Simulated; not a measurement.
# BO2: a trial structure relaxed, part 2 of 3

Where does BO2 go from the start given, BeCl2 type (Ibam, No. 72)?

DFT PBE, scalar-relativistic, plane waves, PAW. Earlier steps stand in the parts before.

### 4 Relaxing cell and atoms

input.yaml reads:

```yaml
crystal:
  lattice:
    - [-1.9344079608, 3.7377579217, 2.0748951291]
    - [1.9344079608, -3.7377579217, 2.0748951291]
    - [1.9344079608, 3.7377579217, -2.0748951291]
  atoms:
    - { symbol: B, position: [0.25, 0.25, 0.0] }
    - { symbol: B, position: [0.75, 0.75, 0.0] }
    - { symbol: O, position: [0.0993300515, 0.1925659529, 0.2918960044], spin: 0.4 }
    - { symbol: O, position: [0.9006699485, 0.8074340471, 0.7081039956], spin: 0.4 }
    - { symbol: O, position: [0.4006699485, 0.6925659529, 0.0932359014], spin: 0.4 }
    - { symbol: O, position: [0.5993300515, 0.3074340471, 0.9067640986], spin: 0.4 }
basis:
  ecutwfc: 420
kpoints:
  mp_grid: { grid: [14, 14, 14] }
hamiltonian:
  xc: pbe
scf:
  occupations: { method: gaussian, width: 0.1 }
output:
  forces: true
  stress: true
  eigenvalues: true
  populations: true
magnetization:
  spin_polarized: true
relax:
  adjacent_minimum: "off"
  f_tol: 0.01
  max_steps: 80
  cell: { stress_tol: 0.05 }
```

On the command line:

```sh
> dft run input.yaml --threads 1 --pin off --max-ram 2560MiB --backend cpu --events-out ev --progress --plain --runs-dir out
```

Log:

```text
Warning: RAYON_NUM_THREADS=1 ignored (pool sized by the plan → 1); use --threads N
Engine: dft, x86_64-unknown-linux-gnu
Pseudopotentials: kind: paw
Pseudopotential: B, paw, valence charge 3, recommended cutoff 420 eV (normal), B.paw
Pseudopotential: O, paw, valence charge 6, recommended cutoff 420 eV (normal), O.paw
Functional definition: PBE
  parameter kappa = 0.804
  parameter beta = 0.06672455060314922
  exchange = pbe_x(kappa = kappa, mu = beta*pi^2/3)
  correlation = pbe_c(beta = beta)
Crystal: 6 atoms, lattice volume = 60.009 Å³
Basis set: ecut = 420 eV, 1177 PW (Γ), exchange–correlation on 64×64×64 points (8 copies of the dense FFT grid, shifted against one another)
Bands: 22, of which v1, the nominal top of the filled ones, is band 15 counted from 1 (14 counted from 0)
Symmetry: 8 space group operations
Space group: Ibam (ITA 72), of the structure as read, at distance tolerance 3.9e-5 Å
Magnetic group: BNS 72.539 (UNI 637), of the structure as read, at distance tolerance 3.9e-5 Å
k-points: 428 of 2744
Non-local potential: B, projectors of the file, l = 0: 2, l = 1: 2, l = 2: 1
Non-local potential: O, projectors of the file, l = 0: 2, l = 1: 2, l = 2: 1
PAW form: soft (Blöchl's): semilocal exchange-correlation on the pseudo side does not see the compensation charge
PAW one-centre angular grid: B, 110 points (default); XC on 64 Gauss nodes
PAW one-centre angular grid: O, 110 points (default); XC on 64 Gauss nodes
Initial density: superposition of atomic densities (chi_scale 0.1, normalization cell, long waves kept (reshape's long-wave potential 0.04 eV rms))
Starting moments: Σ|m| = 1.6 μB on 4 of 6 sites
Initial wavefunctions: pseudopotential atomic-orbital guess
Functional: x = pbe(κ = 0.804, μ = 0.2195149727645171), c = pbe(β = 0.06672455060314922)
SCF iter   1: F=—  HF=-2580.818199 eV  |F-HF|=—  |Δ(HF+E_count)|=         —  Δρ=4.50e-2 (↑4.50e-2 ↓4.21e-2)  dr2=3.17e0  dr2_m=1.33e-1  M=1.601 μB ∫|m|=1.656 μB  β_m=1.00  ethr=3.10e-3  ⟨swp⟩=6.1  Hψ=86245  notcnv=0
preconditioner: auto → Kerker (q_TF=auto, 2.431 Å⁻¹)  [metal: Δε(μ)=0.001 eV  Ē_g=18.039 eV  σ=0.100 eV  W_gap=0.01  n_scr=14 (ndim 8)  ℏωp=26.3 eV  f_vac=0.000  D(μ)=4.01/eV (n_scr^D=40)]
spin=Collinear: Kerker preconditioning applied to the charge; magnetization (m = ρ↑ − ρ↓) channel mixes plain (no charge-response kernel on spin).
SCF iter   2: F=—  HF=-2580.351586 eV  |F-HF|=—  |Δ(HF+E_count)|=   4.67e-1  Δρ=3.24e-2 (↑3.24e-2 ↓2.52e-2)  dr2=1.60e0  dr2_m=5.09e-2  M=1.882 μB ∫|m|=1.956 μB  β_m=1.00  ethr=3.10e-3  ⟨swp⟩=3.0  Hψ=41414  notcnv=0  defer=1627
SCF iter   3: F=—  HF=-2579.922485 eV  |F-HF|=—  |Δ(HF+E_count)|=   4.29e-1  Δρ=1.24e-2 (↑1.07e-2 ↓1.24e-2)  dr2=2.56e-1  dr2_m=6.89e-3  M=1.996 μB ∫|m|=2.085 μB  β_m=1.00  ethr=3.10e-3  ⟨swp⟩=3.0  Hψ=34511  notcnv=0  defer=1637
SCF iter   4: F=—  HF=-2579.892321 eV  |F-HF|=—  |Δ(HF+E_count)|=   3.02e-2  Δρ=3.57e-3 (↑3.31e-3 ↓3.57e-3)  dr2=1.69e-2  dr2_m=3.05e-4  M=2.000 μB ∫|m|=2.100 μB  β_m=1.00  ethr=8.52e-4  ⟨swp⟩=2.8  Hψ=35304  notcnv=0  defer=1685
SCF iter   5: F=—  HF=-2579.914108 eV  |F-HF|=—  |Δ(HF+E_count)|=   2.18e-2  Δρ=2.85e-3 (↑2.85e-3 ↓2.72e-3)  dr2=9.70e-3  dr2_m=5.91e-5  M=2.000 μB ∫|m|=2.106 μB  β_m=0.30  ethr=5.64e-5  ⟨swp⟩=1.1  Hψ=21810  notcnv=0  defer=1661
Mixer restart at iter 5: flushing history
spin-set hold released at iteration 5 (site moments contracting): the magnetisation degrees of freedom join the quasi-Newton model from the next iteration; the mixer history was flushed
SCF iter   6: F=—  HF=-2579.926214 eV  |F-HF|=—  |Δ(HF+E_count)|=   1.21e-2  Δρ=2.17e-3 (↑2.17e-3 ↓2.05e-3)  dr2=6.34e-3  dr2_m=6.34e-5  M=2.000 μB ∫|m|=2.107 μB  β_m=0.65  ethr=3.23e-5  ⟨swp⟩=1.0  Hψ=17108  notcnv=0  defer=1661
SCF iter   7: F=—  HF=-2579.942582 eV  |F-HF|=—  |Δ(HF+E_count)|=   1.64e-2  Δρ=6.72e-4 (↑5.26e-4 ↓6.72e-4)  dr2=7.87e-4  dr2_m=5.47e-5  M=2.000 μB ∫|m|=2.114 μB  β_m=0.82  ethr=2.11e-5  ⟨swp⟩=2.0  Hψ=30054  notcnv=0  defer=1661
SCF iter   8: F=—  HF=-2579.943217 eV  |F-HF|=—  |Δ(HF+E_count)|=   6.35e-4  Δρ=3.00e-4 (↑2.74e-4 ↓3.00e-4)  dr2=1.88e-4  dr2_m=2.32e-6  M=2.000 μB ∫|m|=2.115 μB  β_m=0.83  ethr=2.62e-6  ⟨swp⟩=2.0  Hψ=26421  notcnv=0  defer=1661
SCF iter   9: F=—  HF=-2579.943306 eV  |F-HF|=—  |Δ(HF+E_count)|=   8.86e-5  Δρ=8.39e-5 (↑8.39e-5 ↓7.40e-5)  dr2=9.04e-6  dr2_m=1.23e-6  M=2.000 μB ∫|m|=2.115 μB  β_m=0.92  ethr=6.25e-7  ⟨swp⟩=2.2  Hψ=27732  notcnv=0  defer=1661
SCF iter  10: F=—  HF=-2579.943302 eV  |F-HF|=—  |Δ(HF+E_count)|=   3.68e-6  Δρ=2.21e-5 (↑1.51e-5 ↓2.21e-5)  dr2=5.57e-7  dr2_m=1.11e-7  M=2.000 μB ∫|m|=2.115 μB  β_m=0.96  ethr=3.01e-8  ⟨swp⟩=2.1  Hψ=28935  notcnv=0  defer=1676
iter 11 did not close the SCF: its close was put off until two iterations running show no level that it waits for move by more than its bar (scf_convergence_deferred on its scf_iter line)
SCF iter  11: F=-2579.943302 eV  HF=-2579.943302 eV  |F-HF|=1.47e-8  |Δ(HF+E_count)|=   2.61e-7  Δρ=4.19e-6 (↑3.81e-6 ↓4.19e-6)  dr2=5.98e-8  dr2_m=5.72e-10  M=2.000 μB ∫|m|=2.115 μB  β_m=0.98  ethr=3.33e-10  ⟨swp⟩=10.3  Hψ=91090  notcnv=0
iter 12 did not close the SCF: its close was put off until two iterations running show no level that it waits for move by more than its bar (scf_convergence_deferred on its scf_iter line)
SCF iter  12: F=-2579.943302 eV  HF=-2579.943302 eV  |F-HF|=1.51e-9  |Δ(HF+E_count)|=   2.31e-8  Δρ=1.44e-6 (↑1.22e-6 ↓1.44e-6)  dr2=5.09e-9  dr2_m=3.21e-10  M=2.000 μB ∫|m|=2.115 μB  β_m=0.99  ethr=1.99e-10  ⟨swp⟩=2.1  Hψ=53926  notcnv=0
SCF iter  13: F=-2579.943302 eV  HF=-2579.943302 eV  |F-HF|=1.14e-10  |Δ(HF+E_count)|=   2.50e-9  Δρ=3.81e-7 (↑2.43e-7 ↓3.81e-7)  dr2=1.83e-10  dr2_m=1.56e-11  M=2.000 μB ∫|m|=2.115 μB  ethr=1.70e-11  ⟨swp⟩=1.4  Hψ=49435  notcnv=0
SCF 1 converged in 13 iterations: F = -2579.943302 eV  dr2 = 1.83e-10
relax step   1: F+E_penalty+E_count = -2579.94330236 eV  Δ(F+E_penalty+E_count) = +0.000e0 eV  max|allowed force component| = 5.645e-3 eV/Å  Δτ_max = 0.0000 Å  P = +0.363 GPa  Ω = 60.009 Å³  (13 SCF iters, dr2 threshold 1.00e-7 eV, accepted)
Crystal: 6 atoms, lattice volume = 60.772 Å³
Basis set: ecut = 420 eV, 1181 PW (Γ), exchange–correlation on 64×64×64 points (8 copies of the dense FFT grid, shifted against one another)
Initial density: handed on by an earlier stage of this run
Starting moments: Σ|m| = 1.6 μB on 4 of 6 sites; this step starts from the density that it was given
Initial wavefunctions: those handed on with the density
iter 1 solved again at ethr=2.38e-6 eV; its pass at ethr=3.10e-3 eV (dr2=7.14e-4 eV) is discarded
SCF iter   1: F=—  HF=-2579.939876 eV  |F-HF|=—  |Δ(HF+E_count)|=         —  Δρ=8.58e-4 (↑8.43e-4 ↓8.58e-4)  dr2=5.56e-4  dr2_m=1.66e-4  M=2.000 μB ∫|m|=2.116 μB  β_m=0.30  ethr=2.38e-6  ⟨swp⟩=2.4  Hψ=113764  notcnv=0
preconditioner: auto → Kerker (q_TF=auto, 2.425 Å⁻¹)  [metal: Δε(μ)=0.001 eV  Ē_g=17.781 eV  σ=0.100 eV  W_gap=0.00  n_scr=14 (ndim 8)  ℏωp=26.1 eV  f_vac=0.064  D(μ)=1.84/eV (n_scr^D=14)]
spin=Collinear: Kerker preconditioning applied to the charge; magnetization (m = ρ↑ − ρ↓) channel mixes plain (no charge-response kernel on spin).
SCF iter   2: F=—  HF=-2579.939898 eV  |F-HF|=—  |Δ(HF+E_count)|=   2.20e-5  Δρ=6.19e-4 (↑6.12e-4 ↓6.19e-4)  dr2=3.00e-4  dr2_m=8.83e-5  M=2.000 μB ∫|m|=2.115 μB  β_m=0.65  ethr=1.85e-6  ⟨swp⟩=1.0  Hψ=18832  notcnv=0
SCF iter   3: F=—  HF=-2579.939952 eV  |F-HF|=—  |Δ(HF+E_count)|=   5.39e-5  Δρ=9.62e-5 (↑9.62e-5 ↓9.38e-5)  dr2=2.77e-5  dr2_m=4.42e-7  M=2.000 μB ∫|m|=2.115 μB  β_m=0.68  ethr=1.00e-6  ⟨swp⟩=2.0  Hψ=31340  notcnv=0
SCF iter   4: F=—  HF=-2579.939956 eV  |F-HF|=—  |Δ(HF+E_count)|=   3.66e-6  Δρ=5.09e-5 (↑4.12e-5 ↓5.09e-5)  dr2=4.20e-6  dr2_m=2.81e-7  M=2.000 μB ∫|m|=2.115 μB  β_m=0.84  ethr=9.22e-8  ⟨swp⟩=2.7  Hψ=31699  notcnv=0
SCF iter   5: F=-2579.939960 eV  HF=-2579.939960 eV  |F-HF|=8.17e-8  |Δ(HF+E_count)|=   4.02e-6  Δρ=8.19e-6 (↑8.19e-6 ↓7.24e-6)  dr2=1.32e-7  dr2_m=4.00e-9  M=2.000 μB ∫|m|=2.115 μB  ethr=1.23e-9  ⟨swp⟩=3.3  Hψ=77085  notcnv=0
SCF 2 converged in 5 iterations: F = -2579.939960 eV  dr2 = 1.32e-7
relax step   2: F+E_penalty+E_count = -2579.93995973 eV  Δ(F+E_penalty+E_count) = +3.343e-3 eV  max|allowed force component| = 6.353e-3 eV/Å  Δτ_max = 0.0065 Å  P = +0.007 GPa  Ω = 60.772 Å³  energy of the carried Pulay correction = -4.096e-3 eV  (5 SCF iters, dr2 threshold 3.69e-7 eV, accepted)
Crystal: 6 atoms, lattice volume = 60.760 Å³
iter 1 solved again at ethr=1.63e-8 eV; its pass at ethr=3.10e-3 eV (dr2=4.88e-6 eV) is discarded
SCF iter   1: F=—  HF=-2579.940042 eV  |F-HF|=—  |Δ(HF+E_count)|=         —  Δρ=1.24e-4 (↑9.06e-5 ↓1.24e-4)  dr2=4.60e-6  dr2_m=4.05e-6  M=2.000 μB ∫|m|=2.115 μB  β_m=0.30  ethr=1.63e-8  ⟨swp⟩=2.6  Hψ=109517  notcnv=0
preconditioner: auto → Kerker (q_TF=auto, 2.426 Å⁻¹)  [metal: Δε(μ)=0.002 eV  Ē_g=17.782 eV  σ=0.100 eV  W_gap=0.01  n_scr=14 (ndim 8)  ℏωp=26.1 eV  f_vac=0.061  D(μ)=1.84/eV (n_scr^D=14)]
spin=Collinear: Kerker preconditioning applied to the charge; magnetization (m = ρ↑ − ρ↓) channel mixes plain (no charge-response kernel on spin).
SCF iter   2: F=—  HF=-2579.940043 eV  |F-HF|=—  |Δ(HF+E_count)|=   1.24e-6  Δρ=9.27e-5 (↑6.56e-5 ↓9.27e-5)  dr2=2.32e-6  dr2_m=2.28e-6  M=2.000 μB ∫|m|=2.115 μB  β_m=0.65  ethr=1.53e-8  ⟨swp⟩=1.0  Hψ=18832  notcnv=0
SCF iter   3: F=—  HF=-2579.940045 eV  |F-HF|=—  |Δ(HF+E_count)|=   1.76e-6  Δρ=1.69e-5 (↑5.38e-6 ↓1.69e-5)  dr2=8.48e-8  dr2_m=4.18e-8  M=2.000 μB ∫|m|=2.115 μB  β_m=0.74  ethr=7.74e-9  ⟨swp⟩=2.0  Hψ=30127  notcnv=0
iter 4 did not close the SCF: its close was put off for a magnetic moment that had not settled (scf_convergence_deferred on its scf_iter line)
SCF iter   4: F=-2579.940045 eV  HF=-2579.940045 eV  |F-HF|=1.22e-9  |Δ(HF+E_count)|=   1.91e-8  Δρ=5.34e-6 (↑2.87e-6 ↓5.34e-6)  dr2=1.35e-8  dr2_m=4.52e-9  M=2.000 μB ∫|m|=2.115 μB  β_m=0.80  ethr=6.33e-11  ⟨swp⟩=4.6  Hψ=67664  notcnv=0
SCF iter   5: F=-2579.940045 eV  HF=-2579.940045 eV  |F-HF|=2.90e-10  |Δ(HF+E_count)|=   2.22e-9  Δρ=7.34e-7 (↑7.34e-7 ↓6.46e-7)  dr2=8.99e-10  dr2_m=3.31e-11  M=2.000 μB ∫|m|=2.115 μB  ethr=4.49e-11  ⟨swp⟩=2.1  Hψ=60074  notcnv=0
SCF 3 converged in 5 iterations: F = -2579.940045 eV  dr2 = 8.99e-10
relax step   3: F+E_penalty+E_count = -2579.94004506 eV  Δ(F+E_penalty+E_count) = -8.533e-5 eV  max|allowed force component| = 6.321e-3 eV/Å  Δτ_max = 0.0008 Å  P = -0.002 GPa  Ω = 60.760 Å³  energy of the carried Pulay correction = -4.031e-3 eV  (5 SCF iters, dr2 threshold 1.90e-8 eV, accepted)
[... 11 lines left out ...]
relax step   4: F+E_penalty+E_count = -2579.93998195 eV  Δ(F+E_penalty+E_count) = +6.311e-5 eV  max|allowed force component| = 2.919e-3 eV/Å  Δτ_max = 0.0021 Å  P = -0.017 GPa  Ω = 60.780 Å³  energy of the carried Pulay correction = -4.124e-3 eV  (6 SCF iters, dr2 threshold 9.24e-9 eV, accepted)
[... 11 lines left out ...]
relax step   5: F+E_penalty+E_count = -2579.94446131 eV  Δ(F+E_penalty+E_count) = -4.479e-3 eV  max|allowed force component| = 2.761e-3 eV/Å  Δτ_max = 0.0000 Å  P = +0.111 GPa  Ω = 60.780 Å³  stress off target by 1.55e-1 GPa  SCF on the basis re-selected at this cell (its energy is not comparable with the rows above)  (6 SCF iters)
[... 13 lines left out ...]
relax step   6: F+E_penalty+E_count = -2579.94271081 eV  Δ(F+E_penalty+E_count) = +1.751e-3 eV  max|allowed force component| = 6.518e-3 eV/Å  Δτ_max = 0.0044 Å  P = +0.029 GPa  Ω = 61.144 Å³  energy of the carried Pulay correction = -1.961e-3 eV  (6 SCF iters, dr2 threshold 6.02e-8 eV, accepted)
[... 10 lines left out ...]
relax step   7: F+E_penalty+E_count = -2579.94209175 eV  Δ(F+E_penalty+E_count) = +6.191e-4 eV  max|allowed force component| = 1.217e-4 eV/Å  Δτ_max = 0.0014 Å  P = +0.009 GPa  Ω = 61.262 Å³  energy of the carried Pulay correction = -2.610e-3 eV  (5 SCF iters, dr2 threshold 1.93e-8 eV, accepted)
[... 9 lines left out ...]
relax step   8: F+E_penalty+E_count = -2579.94478822 eV  Δ(F+E_penalty+E_count) = -2.696e-3 eV  max|allowed force component| = 1.602e-4 eV/Å  Δτ_max = 0.0000 Å  P = +0.046 GPa  Ω = 61.262 Å³  stress off target by 7.15e-2 GPa  SCF on the basis re-selected at this cell (its energy is not comparable with the rows above)  (6 SCF iters)
[... 13 lines left out ...]
relax step   9: F+E_penalty+E_count = -2579.94376596 eV  Δ(F+E_penalty+E_count) = +1.022e-3 eV  max|allowed force component| = 7.666e-5 eV/Å  Δτ_max = 0.0023 Å  P = +0.005 GPa  Ω = 61.462 Å³  energy of the carried Pulay correction = -1.066e-3 eV  (6 SCF iters, dr2 threshold 1.28e-8 eV, accepted)
iter 1 solved again at ethr=7.33e-8 eV; its pass at ethr=3.10e-3 eV (dr2=2.20e-5 eV) is discarded
SCF iter   1: F=—  HF=-2579.944815 eV  |F-HF|=—  |Δ(HF+E_count)|=         —  Δρ=2.18e-5 (↑2.18e-5 ↓1.73e-5)  dr2=9.79e-8  dr2_m=4.38e-9  M=2.000 μB ∫|m|=2.114 μB  β_m=0.30  ethr=7.33e-8  ⟨swp⟩=3.2  Hψ=142304  notcnv=0
preconditioner: auto → Kerker (q_TF=auto, 2.421 Å⁻¹)  [metal: Δε(μ)=0.008 eV  Ē_g=17.754 eV  σ=0.100 eV  W_gap=0.04  n_scr=14 (ndim 8)  ℏωp=25.9 eV  f_vac=0.069  D(μ)=1.87/eV (n_scr^D=14)]
spin=Collinear: Kerker preconditioning applied to the charge; magnetization (m = ρ↑ − ρ↓) channel mixes plain (no charge-response kernel on spin).
SCF iter   2: F=—  HF=-2579.944819 eV  |F-HF|=—  |Δ(HF+E_count)|=   3.49e-6  Δρ=1.50e-5 (↑1.50e-5 ↓1.19e-5)  dr2=4.18e-8  dr2_m=2.14e-9  M=2.000 μB ∫|m|=2.114 μB  β_m=0.56  ethr=3.26e-10  ⟨swp⟩=2.2  Hψ=28862  notcnv=0
SCF iter   3: F=—  HF=-2579.944822 eV  |F-HF|=—  |Δ(HF+E_count)|=   3.32e-6  Δρ=2.68e-6 (↑2.68e-6 ↓2.23e-6)  dr2=2.19e-9  dr2_m=1.44e-10  M=2.000 μB ∫|m|=2.114 μB  β_m=0.67  ethr=1.39e-10  ⟨swp⟩=2.5  Hψ=29264  notcnv=0
SCF iter   4: F=—  HF=-2579.944822 eV  |F-HF|=—  |Δ(HF+E_count)|=   6.66e-8  Δρ=3.93e-7 (↑2.20e-7 ↓3.93e-7)  dr2=2.41e-10  dr2_m=1.70e-11  M=2.000 μB ∫|m|=2.114 μB  β_m=0.83  ethr=7.32e-12  ⟨swp⟩=2.5  Hψ=31991  notcnv=0
SCF iter   5: F=-2579.944822 eV  HF=-2579.944822 eV  |F-HF|=6.37e-12  |Δ(HF+E_count)|=  2.74e-10  Δρ=8.62e-8 (↑7.27e-8 ↓8.62e-8)  dr2=2.14e-11  dr2_m=2.80e-13  M=2.000 μB ∫|m|=2.114 μB  ethr=1.00e-12  ⟨swp⟩=4.3  Hψ=60648  notcnv=0
SCF 10 converged in 5 iterations: F = -2579.944822 eV  dr2 = 2.14e-11
relax step  10: F+E_penalty+E_count = -2579.94482202 eV  Δ(F+E_penalty+E_count) = -1.056e-3 eV  max|allowed force component| = 1.052e-4 eV/Å  Δτ_max = 0.0000 Å  P = +0.012 GPa  Ω = 61.462 Å³  stress off target by 3.28e-2 GPa  SCF on the basis re-selected at this cell (its energy is not comparable with the rows above)  (5 SCF iters)
basis re-selected at this cell: Δ(F+E_penalty+E_count) = -1.056e-3 eV, ΔP = +0.007 GPa vs the last step (what re-selecting the basis moved, of the pressure what is left beyond the Pulay correction that the steps carried, after the strain that the cell walked since its last selection, with what the two solves' SCF thresholds leave and, on support functions, any second-order correction that the steps lacked; it is no measure of the basis error at this ecutwfc). This SCF's stress stands 3.28e-2 GPa from its target on what of the cell is left free (relax.cell.stress_tol is 5.00e-2 GPa) and its largest allowed force component is 1.05e-4 eV/Å (relax.f_tol is 1.00e-2 eV/Å): within both
SCF converged after 5 iterations
Magnetization: 2.0000 μB (16.0000 up, 14.0000 down)
Absolute magnetization: 2.1144 μB (∫|ρ↑−ρ↓|, with the PAW one-centre terms)
Spin contamination: 0.0059 ħ² per cell (⟨S²⟩ above its minimum at these occupations)
Per-site moments (μB) at R_I (Å): [(-0.010444176164156363, 0.6094030566776036), (-0.010444176164156372, 0.6094030566776036), (0.3652664611060352, 0.6094030566776037), (0.3652664611060353, 0.6094030566776036), (0.36526646110603567, 0.609403056677604), (0.3652664611060356, 0.6094030566776037)]
Free energy (F): -2579.944822 eV
Harris-Foulkes:  -2579.944822 eV  (|F-HF|=6.37e-12)
Internal energy: -2579.935451 eV  (E = F + TS)
E sigma→0 (E₀):  -2579.940136 eV
Entropy (-TS):   -0.009371 eV (-1.562 meV/atom)
Fermi energy:    1.603506 eV
--- Per-component energies (eV) ---
  E_band       = -171.524723
  E_kinetic    = 794.937254
  E_local      = -1863.852250  (includes V_loc(G=0)·N_el)
  E_nonlocal   = 215.932623
  E_hartree    = 638.221136
  E_xc         = -355.154909
  E_vxc        = -447.070124  (∫ρ·V_xc dr)
  E_paw        = -789.141231  (= ΣΔE_a)
  E_vpaw       = -147.924300  (= ΣTr[D̂ρ^β])
  E_aug_tail   = 0.009749  (compensation charges beyond the density's cutoff)
  E_ewald      = -1220.887823
  E_smearing   = -0.009371  (= −TS)
  E_closure    = 0.000000  (closes the sum)
  Σ components = -2579.944822   (vs F -2579.944822, Δ=0.00e0)
--- Forces (eV/Å), atoms counted from 1 ---
  atom   1  B      0.00000000     0.00000000     0.00000000
  atom   2  B      0.00000000     0.00000000     0.00000000
  atom   3  O      0.00010519    -0.00002953     0.00000000
  atom   4  O     -0.00010519     0.00002953     0.00000000
  atom   5  O      0.00010519     0.00002953     0.00000000
  atom   6  O     -0.00010519    -0.00002953     0.00000000
  max |Σ_I F_I| component: 3.47e-18 eV/Å
--- Stress (GPa, compression-positive) ---
        0.032823       0.000000       0.000000
        0.000000       0.002234       0.000000
        0.000000       0.000000      -0.000052
  P = ⅓ Tr σ = 0.0117 GPa (0.117 kbar)
--- Band table (eV; the first three rows and the last of 856) ---
  k-point 0 ↑: bands = ["-19.4716", "-17.6620", "-15.6577", "-15.6251", "-5.8422", "-3.8585", "-3.8129", "-3.0982", "-2.7543", "-1.6641", "-1.5125", "-0.9476", "-0.6512", "0.7747", "1.0870", "1.1410", "9.8992", "11.4516", "12.8627", "15.6992", "15.9912", "16.0044"]
  k-point 1 ↑: bands = ["-19.4615", "-17.6609", "-15.6698", "-15.6326", "-5.8387", "-3.8427", "-3.8225", "-3.0848", "-2.7684", "-1.6968", "-1.5399", "-0.8767", "-0.6576", "0.8083", "1.0561", "1.1115", "9.9928", "11.5075", "12.8564", "15.6907", "15.9346", "15.9774"]
  k-point 2 ↑: bands = ["-19.4327", "-17.6577", "-15.7062", "-15.6516", "-5.8288", "-3.8733", "-3.7702", "-3.0487", "-2.8060", "-1.7690", "-1.6032", "-0.7065", "-0.6759", "0.8606", "0.9312", "1.1069", "10.2567", "11.6718", "12.8380", "15.6572", "15.8461", "15.9247"]
  k-point 427 ↓: bands = ["-18.7161", "-17.0173", "-15.1556", "-14.8675", "-5.8826", "-2.9099", "-2.5667", "-2.4442", "-2.3665", "-0.5241", "-0.4041", "-0.2884", "0.2359", "0.7343", "1.7611", "2.0473", "11.9695", "12.2432", "12.6131", "14.0777", "15.5122", "15.7808"]
--- Relaxed structure (7 steps of the walk, 7 accepted, 3 SCFs on fresh bases) ---
  F+E_penalty+E_count = -2579.94482202 eV   max|allowed force component| = 1.052e-4 eV/Å   (the final SCF, on the basis selected at the relaxed cell)
  cell:  # Å, volume = 61.4618 Å³
    - [-1.9645138794780272, 3.7614479336016027, 2.0793856216649647]
    - [1.9645138794780272, -3.7614479336016027, 2.0793856216649647]
    - [1.9645138794780272, 3.7614479336016027, -2.0793856216649647]
  atoms:
    - { symbol: B, position: [0.25, 0.25, 9.527747435977831e-20] }
    - { symbol: B, position: [0.7500000000000001, 0.7500000000000001, 9.527747435977831e-20] }
    - { symbol: O, position: [0.09864650762999921, 0.1889000295087916, 0.2875465371387908] }
    - { symbol: O, position: [0.9013534923700011, 0.8110999704912085, 0.7124534628612094] }
    - { symbol: O, position: [0.40135349237000084, 0.6889000295087916, 0.0902535218787924] }
    - { symbol: O, position: [0.598646507629999, 0.3110999704912084, 0.9097464781212075] }
--- Löwdin populations: 6 sites ---
  site symbol       q [e]    m [muB]
     0      B      2.3386    -0.0582
     1      B      2.3386    -0.0582
     2      O      6.2583     0.5305
     3      O      6.2583     0.5305
     4      O      6.2583     0.5305
     5      O      6.2583     0.5305
  spilling = 0.009647 (of n_electrons = 30.000000)
```

Run time: 4.8 min. Hardware: 1 thread of Intel Xeon 6975P-C (Granite Rapids), shared host; peak memory 1.1 GiB.

Relaxation path:

| step | energy from step 1 (eV/cell) | largest force component (eV/Å) | pressure (GPa) | volume (Å³) |
| --- | --- | --- | --- | --- |
| 1 | 0.0000 | 0.0056 | 0.36 | 60.01 |
| 2 | 0.0033 | 0.0064 | 0.01 | 60.77 |
| 3 | 0.0033 | 0.0063 | 0.00 | 60.76 |
| 4 | 0.0033 | 0.0029 | -0.02 | 60.78 |
| 5 | -0.0012 | 0.0028 | 0.11 | 60.78 |
| 6 | 0.0006 | 0.0065 | 0.03 | 61.14 |
| 7 | 0.0012 | 0.0001 | 0.01 | 61.26 |
| 8 | -0.0015 | 0.0002 | 0.05 | 61.26 |
| 9 | -0.0005 | 0.0001 | 0.00 | 61.46 |
| 10 | -0.0015 | 0.0001 | 0.01 | 61.46 |

Step 1 is the start. Steps 5, 8, 10 each repeat the geometry before them on a plane-wave basis chosen anew, so the energy can jump there without any move. The walk judges its steps with a correction for the finite basis (Pulay term) that this column leaves out, so accepted steps can climb here and lower ones be refused.

Lengths and angles in the start's conventional setting:

|  | before | after | change |
| --- | --- | --- | --- |
| a (Å) | 3.869 | 3.929 | +1.6 % |
| b (Å) | 7.476 | 7.523 | +0.6 % |
| c (Å) | 4.150 | 4.159 | +0.2 % |
| volume (Å³/atom) | 10.00 | 10.24 | +2.4 % |
| shortest distance (Å) | 1.477 | 1.477 | 0.0 % |
| space group (0.01 Å) | Ibam | Ibam | same |

The run keeps the 8 symmetry operations of the start, so it could not have lowered the symmetry.

By site:

```
atom  moment in the atom's sphere (μB)  Löwdin electrons
  B1                             -0.01              2.34
  B2                             -0.01              2.34
  O3                              0.37              6.26
  O4                              0.37              6.26
  O5                              0.37              6.26
  O6                              0.37              6.26
```

The Löwdin counts miss 0.29 of the 30 electrons, which the atomic orbitals do not span, so they are no charges.

(Part 2 of 3 ends here.)
